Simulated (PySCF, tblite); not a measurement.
# C₅H₁₁B: Lewis adducts, part 2 of 4

tblite 0.8.0 and PySCF 2.14.0. Atoms count from 0.

## (9) Single point (C₅H₁₂B−): wB97X-D3(BJ)/ma-def2-SVP

Geometry: PBE0-D3(BJ)/ma-def2-SVP.

Job settings and geometry (Å):

```
{"job": {"kind": "sp", "xc": "wB97X", "basis": "ma-def2-SVP", "d3": "d3bj", "grid": 2}, "charge": -1, "multiplicity": 1}
B     -0.461388     1.650330     0.030759
C     -1.399291     0.401107    -0.532117
C     -1.115220    -0.863358     0.276174
C      0.320112    -1.368643     0.054462
C      1.331429    -0.233657    -0.177963
C      0.961944     1.021617     0.610092
H     -0.222869     2.467306    -0.895641
H     -2.476517     0.650576    -0.481560
H     -1.196324     0.186040    -1.602843
H     -1.821309    -1.694659     0.068028
H     -1.248019    -0.621102     1.347604
H      0.340210    -2.060057    -0.810338
H      0.634614    -1.972657     0.927714
H      1.336396     0.027208    -1.253208
H      2.351079    -0.614550     0.041577
H      1.783090     1.761724     0.553209
H      0.883462     0.750670     1.684469
H     -1.069973     2.263292     0.945304
```

Standard output:

```text
coarse grid: 13960 points
cycle   1  E = -222.5293183772  dE =  6.480e-01  |g| = 4.299e-01  |ddm| = 4.655e+00
cycle   2  E = -222.5677981530  dE = -3.848e-02  |g| = 3.267e-01  |ddm| = 2.046e+00
cycle   3  E = -222.5969662383  dE = -2.917e-02  |g| = 3.879e-02  |ddm| = 7.187e-01
cycle   4  E = -222.5974390967  dE = -4.729e-04  |g| = 1.516e-02  |ddm| = 1.603e-01
cycle   5  E = -222.5975088740  dE = -6.978e-05  |g| = 2.648e-03  |ddm| = 5.535e-02
cycle   6  E = -222.5975113605  dE = -2.486e-06  |g| = 7.621e-04  |ddm| = 1.435e-02
final grid: 131712 points
cycle   7  E = -222.6245930010  dE = -2.381e-05  |g| = 2.395e-03  |ddm| = 5.152e-02
cycle   8  E = -222.6245938802  dE = -8.792e-07  |g| = 1.845e-03  |ddm| = 9.234e-03
cycle   9  E = -222.6245947702  dE = -8.900e-07  |g| = 1.968e-04  |ddm| = 3.641e-03
cycle  10  E = -222.6245947850  dE = -1.486e-08  |g| = 6.299e-05  |ddm| = 8.884e-04
cycle  11  E = -222.6245947865  dE = -1.506e-09  |g| = 1.682e-05  |ddm| = 2.605e-04
converged SCF energy = -222.6245947865
```

Run time: 9.6 s. Hardware: 1 thread of Intel Xeon Platinum 8488C, shared host; peak memory 0.89 GiB.

## (10) Optimising the geometry with GFN2-xTB

This step treats C5H11BF−, `F[BH-]1CCCCC1`.

Job settings and geometry (Å):

```
{"job": {"kind": "relax", "xc": "GFN2-xTB", "basis": "xTB"}, "charge": -1, "multiplicity": 1}
B     -0.335500     1.560000    -0.179500
C     -1.400700     0.452500    -0.537800
C     -1.092200    -0.843500     0.277200
C      0.306400    -1.369600     0.043900
C      1.393900    -0.310800    -0.112200
C      1.004000     1.076200     0.405200
H     -0.597700     2.746100    -0.369100
H     -2.423600     0.788700    -0.404400
H     -1.255900     0.258100    -1.607200
H     -1.852000    -1.627800     0.044300
H     -1.263300    -0.617600     1.338700
H      0.307900    -2.055900    -0.815300
H      0.551600    -2.027400     0.937800
H      1.622900    -0.199300    -1.208300
H      2.334200    -0.637500     0.326200
H      1.829600     1.804800     0.316600
H      0.835400     1.031900     1.513800
F      0.439300     1.769200    -1.408400
```

Standard output:

```text
step      E/eV     max force
  0    -611.07442    5.542
  1    -612.04016    2.977
  2    -612.63107    1.700
  3    -612.93337    0.940
  4    -612.99763    0.541
  5    -613.05020    0.634
  6    -613.10134    0.638
  7    -613.14205    0.625
  8    -613.16802    0.440
  9    -613.18412    0.449
 10    -613.19811    0.311
 11    -613.20726    0.250
 12    -613.21351    0.211
 13    -613.21925    0.231
 14    -613.22485    0.256
 15    -613.22996    0.209
 16    -613.23381    0.143
 17    -613.23654    0.128
 18    -613.23909    0.149
 19    -613.24197    0.163
 20    -613.24470    0.136
 21    -613.24676    0.104
 22    -613.24822    0.095
 23    -613.24943    0.092
 24    -613.25052    0.083
 25    -613.25148    0.086
 26    -613.25234    0.090
 27    -613.25325    0.079
 28    -613.25430    0.079
 29    -613.25543    0.078
 30    -613.25655    0.089
 31    -613.25772    0.097
 32    -613.25911    0.096
 33    -613.26091    0.102
 34    -613.26308    0.139
 35    -613.26506    0.117
 36    -613.26638    0.073
 37    -613.26727    0.070
 38    -613.26805    0.075
 39    -613.26878    0.091
 40    -613.26938    0.064
 41    -613.26984    0.060
 42    -613.27022    0.057
 43    -613.27056    0.050
 44    -613.27085    0.041
 45    -613.27107    0.040
 46    -613.27129    0.036
 47    -613.27155    0.056
 48    -613.27186    0.060
 49    -613.27220    0.046
 50    -613.27254    0.050
 51    -613.27296    0.065
 52    -613.27359    0.108
 53    -613.27452    0.127
 54    -613.27570    0.101
 55    -613.27696    0.087
 56    -613.27830    0.090
 57    -613.27988    0.143
 58    -613.28158    0.161
 59    -613.28271    0.111
 60    -613.28356    0.059
 61    -613.28414    0.045
 62    -613.28461    0.068
 63    -613.28508    0.081
 64    -613.28572    0.063
 65    -613.28613    0.043
 66    -613.28642    0.043
 67    -613.28665    0.035
 68    -613.28685    0.037
 69    -613.28707    0.041
 70    -613.28730    0.045
 71    -613.28749    0.035
 72    -613.28759    0.020
 73    -613.28765    0.018
 74    -613.28772    0.033
 75    -613.28784    0.046
 76    -613.28797    0.039
 77    -613.28805    0.020
 78    -613.28811    0.015
 79    -613.28816    0.024
 80    -613.28825    0.038
 81    -613.28835    0.035
 82    -613.28844    0.017
 83    -613.28850    0.016
 84    -613.28855    0.019
 85    -613.28859    0.019
 86    -613.28861    0.010
```

Hardware: 1 thread of Intel Xeon Platinum 8488C, shared host.

The steps of the relaxation: (not every step is listed)

```tsv
step	energy from step 0 (eV)	largest force (eV/Å)
0	0.0000	5.5425
1	-0.9657	2.9766
2	-1.5566	1.7004
3	-1.8589	0.9403
4	-1.9232	0.5413
5	-1.9758	0.6340
6	-2.0269	0.6385
7	-2.0676	0.6254
8	-2.0936	0.4398
15	-2.1555	0.2088
22	-2.1738	0.0945
29	-2.1810	0.0782
36	-2.1920	0.0728
43	-2.1961	0.0498
50	-2.1981	0.0500
57	-2.2055	0.1429
64	-2.2113	0.0632
71	-2.2131	0.0351
78	-2.2137	0.0153
81	-2.2139	0.0355
82	-2.2140	0.0175
83	-2.2141	0.0164
84	-2.2141	0.0187
85	-2.2142	0.0192
86	-2.2142	0.0100
```

Close pairs (by a distance rule), those that changed most:

```tsv
bond	before (Å)	after (Å)	change (Å)
B0–C5	1.540	1.653	+0.114
B0–C1	1.578	1.654	+0.076
C3–H12	1.137	1.098	-0.039
C1–C2	1.562	1.525	-0.037
C4–H13	1.125	1.092	-0.033
C5–H16	1.122	1.097	-0.026
C2–C3	1.512	1.533	+0.021
C4–H14	1.088	1.103	+0.015
```

The final coordinates are the input of the step that follows.

## (11) Vibrational analysis with GFN2-xTB

Job settings and geometry (Å):

```
{"job": {"kind": "ir", "xc": "GFN2-xTB", "basis": "xTB"}, "charge": -1, "multiplicity": 1}
B     -0.273477     1.649685    -0.328029
C     -1.264956     0.393946    -0.746324
C     -1.110117    -0.748694     0.251653
C      0.286775    -1.378181     0.194556
C      1.381166    -0.364824    -0.159390
C      1.072938     1.021255     0.396922
H     -0.834045     2.467656     0.384361
H     -2.319357     0.694990    -0.770775
H     -1.029244     0.024862    -1.749968
H     -1.860235    -1.539737     0.090289
H     -1.280824    -0.344488     1.253857
H      0.295597    -2.187318    -0.546860
H      0.511519    -1.836681     1.166195
H      1.454194    -0.278030    -1.245860
H      2.348903    -0.750877     0.201487
H      1.939409     1.668352     0.221392
H      0.954226     0.950717     1.484780
F      0.131616     2.355468    -1.536674
```

Standard output:

```text
mode    cm-1     km/mol
  1      68.9      0.34
  2     175.9      1.03
  3     228.4      0.39
  4     326.0      4.10
  5     330.4      3.08
  6     383.9      1.44
  7     474.6      1.70
  8     537.9      1.68
  9     683.6     17.03
 10     762.8     23.36
 11     791.1     30.24
 12     835.5      9.72
 13     865.7     48.11
 14     883.8     11.55
 15     902.0     21.94
 16     967.0      9.94
 17    1002.5      3.30
 18    1018.0     24.21
 19    1071.2     79.80
 20    1075.0     62.24
 21    1109.0    125.96
 22    1112.5     77.97
 23    1163.6     39.88
 24    1177.5     13.21
 25    1212.7      3.30
 26    1225.8     21.29
 27    1267.6      0.23
 28    1299.0      4.10
 29    1305.5      1.12
 30    1345.1      6.50
 31    1357.6      7.24
 32    1361.0     12.06
 33    1498.5      0.31
 34    1510.0     10.17
 35    1512.0     11.21
 36    1523.0      4.31
 37    1532.3      1.14
 38    2168.3    509.35
 39    2816.8    206.95
 40    2823.3    150.10
 41    2879.3     94.46
 42    2898.8    156.37
 43    2900.6    169.20
 44    2909.6    162.93
 45    2933.2    157.30
 46    2938.3     62.57
 47    2944.5    159.42
 48    2966.2    150.65
ZPE 401.200  H(298)-E 422.546  G(298)-E 320.056 kJ/mol  S 343.75 J/(mol K)
```

The strongest bands and the atoms that carry them (share of the mass-weighted mode):

```tsv
cm⁻¹	km/mol	atoms
2168	509.4	H6 94 %
2817	206.9	H14 85 %
2899	156.4	H7 69 %, H8 14 %
2901	169.2	H16 63 %, H15 18 %
2910	162.9	H11 50 %, H12 42 %
2933	157.3	H15 70 %, H16 20 %
2944	159.4	H10 81 %
2966	150.7	H13 87 %
```

## (12) Geometry optimisation at PBE0-D3(BJ)/ma-def2-SVP

This step treats C₅H₁₁BF−, `F[BH-]1CCCCC1`.

Settings changed since step 11:

```diff
@@ -1,2 +1,2 @@
-{"job": {"kind": "ir", "xc": "GFN2-xTB", "basis": "xTB"}, "charge": -1, "multiplicity": 1}
+{"job": {"xc": "PBE0", "basis": "ma-def2-SVP", "d3": "d3bj", "grid": 1, "kind": "geom"}, "charge": -1, "multiplicity": 1}
 B     -0.273477     1.649685    -0.328029
```

Standard output:

```text
step   0  E = -321.35666732  max force = 0.011224
step   1  E = -321.35869478  max force = 0.002580
step   2  E = -321.35875586  max force = 0.000303
step   3  E = -321.35876496  max force = 0.000173
optimisation converged
```

Wall time 50 s (1 thread of Intel Xeon Platinum 8488C, shared host); peak memory 0.78 GiB.

Along the way:

```tsv
step	energy from step 0 (eV)	largest force component (eV/Å)
0	0.0000	0.5772
1	-0.0552	0.1327
2	-0.0568	0.0156
3	-0.0571	0.0089
```

Distances of close pairs at the start and the end, largest changes first:

```tsv
bond	before (Å)	after (Å)	change (Å)
B0–H6	1.221	1.260	+0.039
C1–H8	1.095	1.110	+0.015
B0–F17	1.457	1.470	+0.013
C4–H13	1.092	1.105	+0.013
C2–H10	1.094	1.107	+0.013
C5–H16	1.097	1.109	+0.012
C5–H15	1.096	1.107	+0.011
C3–H11	1.097	1.107	+0.010
```

The next job starts from the end point, and lists it.

```tsv
at the end point	value
point group (found at 0.08 Å tolerance)	C1
rotational constants (GHz, main isotopes)	3.903, 2.154, 1.647
```

## (13) Single point (C5H11BF−): wB97X-D3(BJ)/ma-def2-SVP

Geometry: PBE0-D3(BJ)/ma-def2-SVP.

Job settings and geometry (Å):

```
{"job": {"kind": "sp", "xc": "wB97X", "basis": "ma-def2-SVP", "d3": "d3bj", "grid": 2}, "charge": -1, "multiplicity": 1}
B     -0.248212     1.644363    -0.329623
C     -1.258293     0.413411    -0.759571
C     -1.129659    -0.732752     0.241388
C      0.263213    -1.383200     0.195332
C      1.382760    -0.386891    -0.149311
C      1.087655     1.006406     0.400958
H     -0.829768     2.453184     0.441443
H     -2.310029     0.748493    -0.831922
H     -0.984023     0.051400    -1.772519
H     -1.897684    -1.522040     0.110664
H     -1.298904    -0.322775     1.255215
H      0.264302    -2.204214    -0.547208
H      0.476053    -1.861625     1.170627
H      1.465342    -0.308560    -1.248616
H      2.352495    -0.804059     0.192036
H      1.946299     1.683212     0.229678
H      0.957861     0.948929     1.500793
F      0.167978     2.372842    -1.537022
```

Standard output:

```text
coarse grid: 14424 points
cycle   1  E = -321.7372207366  dE =  7.486e-01  |g| = 6.038e-01  |ddm| = 4.749e+00
cycle   2  E = -321.7633670712  dE = -2.615e-02  |g| = 6.296e-01  |ddm| = 2.021e+00
cycle   3  E = -321.8293068243  dE = -6.594e-02  |g| = 5.581e-02  |ddm| = 7.791e-01
cycle   4  E = -321.8299421162  dE = -6.353e-04  |g| = 3.436e-02  |ddm| = 1.848e-01
cycle   5  E = -321.8302314651  dE = -2.893e-04  |g| = 4.333e-03  |ddm| = 7.118e-02
cycle   6  E = -321.8302376096  dE = -6.144e-06  |g| = 1.346e-03  |ddm| = 2.555e-02
final grid: 137944 points
cycle   7  E = -321.8709120042  dE = -3.715e-05  |g| = 4.898e-03  |ddm| = 5.977e-02
cycle   8  E = -321.8709131006  dE = -1.096e-06  |g| = 4.726e-03  |ddm| = 1.371e-02
cycle   9  E = -321.8709169056  dE = -3.805e-06  |g| = 3.686e-04  |ddm| = 4.603e-03
cycle  10  E = -321.8709169341  dE = -2.853e-08  |g| = 2.432e-04  |ddm| = 1.262e-03
cycle  11  E = -321.8709169488  dE = -1.467e-08  |g| = 2.919e-05  |ddm| = 4.722e-04
cycle  12  E = -321.8709169493  dE = -5.276e-10  |g| = 8.404e-06  |ddm| = 1.917e-04
converged SCF energy = -321.8709169493
```

Run time: 13 s. Hardware: 1 thread of Intel Xeon Platinum 8488C, shared host; peak memory 0.96 GiB.

## (14) Optimising the geometry with GFN2-xTB

This step treats C₇H₁₄BN, `CC#[N+][BH-]1CCCCC1`.

Job settings and geometry (Å):

```
{"job": {"kind": "relax", "xc": "GFN2-xTB", "basis": "xTB"}, "charge": 0, "multiplicity": 1}
B     -0.335500     1.560000    -0.179500
C     -1.400700     0.452500    -0.537800
C     -1.092200    -0.843500     0.277200
C      0.306400    -1.369600     0.043900
C      1.393900    -0.310800    -0.112200
C      1.004000     1.076200     0.405200
H     -0.597700     2.746100    -0.369100
H     -2.423600     0.788700    -0.404400
H     -1.255900     0.258100    -1.607200
H     -1.852000    -1.627800     0.044300
H     -1.263300    -0.617600     1.338700
H      0.307900    -2.055900    -0.815300
H      0.551600    -2.027400     0.937800
H      1.622900    -0.199300    -1.208300
H      2.334200    -0.637500     0.326200
H      1.829600     1.804800     0.316600
H      0.835400     1.031900     1.513800
N     -0.886500     2.111000     1.256500
C     -1.262700     2.523800     2.287900
C     -1.725300     3.017500     3.568700
H     -2.757300     2.655200     3.763900
H     -1.073000     2.681500     4.366700
H     -1.744200     4.128900     3.578000
```

Standard output:

```text
step      E/eV     max force
  0    -713.09117    4.284
  1    -713.35047    9.442
  2    -713.70599    2.847
  3    -713.97791    1.633
  4    -714.13541    0.765
  5    -714.17869    0.679
  6    -714.25627    0.697
  7    -714.29407    0.588
  8    -714.31800    0.430
  9    -714.33634    0.478
 10    -714.35610    0.438
 11    -714.36955    0.314
 12    -714.37760    0.198
 13    -714.38350    0.210
 14    -714.38974    0.225
 15    -714.39538    0.188
 16    -714.39955    0.156
 17    -714.40235    0.105
 18    -714.40450    0.106
 19    -714.40678    0.112
 20    -714.40963    0.115
 21    -714.41280    0.121
 22    -714.41564    0.115
 23    -714.41789    0.107
 24    -714.41991    0.096
 25    -714.42202    0.111
 26    -714.42406    0.106
 27    -714.42567    0.069
 28    -714.42690    0.072
 29    -714.42813    0.082
 30    -714.42968    0.116
 31    -714.43160    0.119
 32    -714.43376    0.105
 33    -714.43591    0.090
 34    -714.43778    0.089
 35    -714.43916    0.085
 36    -714.44013    0.068
 37    -714.44093    0.057
 38    -714.44160    0.059
 39    -714.44209    0.051
 40    -714.44240    0.034
 41    -714.44262    0.027
 42    -714.44281    0.032
 43    -714.44300    0.033
 44    -714.44317    0.037
 45    -714.44333    0.036
 46    -714.44351    0.031
 47    -714.44371    0.029
 48    -714.44391    0.030
 49    -714.44410    0.035
 50    -714.44430    0.044
 51    -714.44451    0.044
 52    -714.44470    0.035
 53    -714.44487    0.030
 54    -714.44506    0.034
 55    -714.44530    0.042
 56    -714.44559    0.041
 57    -714.44586    0.044
 58    -714.44607    0.043
 59    -714.44629    0.035
 60    -714.44655    0.042
 61    -714.44684    0.043
 62    -714.44711    0.033
 63    -714.44737    0.036
 64    -714.44765    0.037
 65    -714.44797    0.040
 66    -714.44825    0.035
 67    -714.44842    0.024
 68    -714.44854    0.026
 69    -714.44866    0.027
 70    -714.44881    0.025
 71    -714.44896    0.029
 72    -714.44908    0.029
 73    -714.44918    0.022
 74    -714.44928    0.023
 75    -714.44937    0.020
 76    -714.44946    0.018
 77    -714.44953    0.022
 78    -714.44960    0.021
 79    -714.44969    0.018
 80    -714.44982    0.025
 81    -714.44996    0.024
 82    -714.45006    0.020
 83    -714.45014    0.020
 84    -714.45022    0.021
 85    -714.45032    0.023
 86    -714.45042    0.018
 87    -714.45047    0.012
 88    -714.45050    0.009
```

Hardware: 1 thread of Intel Xeon Platinum 8488C, shared host.

Step by step: (not every step is listed)

```tsv
step	energy from step 0 (eV)	largest force (eV/Å)
0	0.0000	4.2841
1	-0.2593	9.4422
2	-0.6148	2.8465
3	-0.8867	1.6328
4	-1.0442	0.7646
5	-1.0875	0.6787
6	-1.1651	0.6969
7	-1.2029	0.5877
8	-1.2268	0.4303
15	-1.3042	0.1883
22	-1.3245	0.1146
29	-1.3370	0.0817
36	-1.3490	0.0677
43	-1.3518	0.0334
50	-1.3531	0.0445
57	-1.3547	0.0438
64	-1.3565	0.0374
71	-1.3578	0.0291
78	-1.3584	0.0207
83	-1.3590	0.0195
84	-1.3590	0.0210
85	-1.3591	0.0231
86	-1.3592	0.0181
87	-1.3593	0.0119
88	-1.3593	0.0094
```

Close pairs (by a distance rule), those that changed most:

```tsv
bond	before (Å)	after (Å)	change (Å)
B0–N17	1.634	1.466	-0.168
B0–C5	1.540	1.647	+0.108
B0–C1	1.578	1.644	+0.066
C3–H12	1.137	1.094	-0.043
B0–H6	1.229	1.192	-0.038
C1–C2	1.562	1.526	-0.036
C4–H13	1.125	1.092	-0.034
C5–H16	1.122	1.094	-0.029
```

The next job starts from the end point, and lists it.

[end of part 2 of 4]
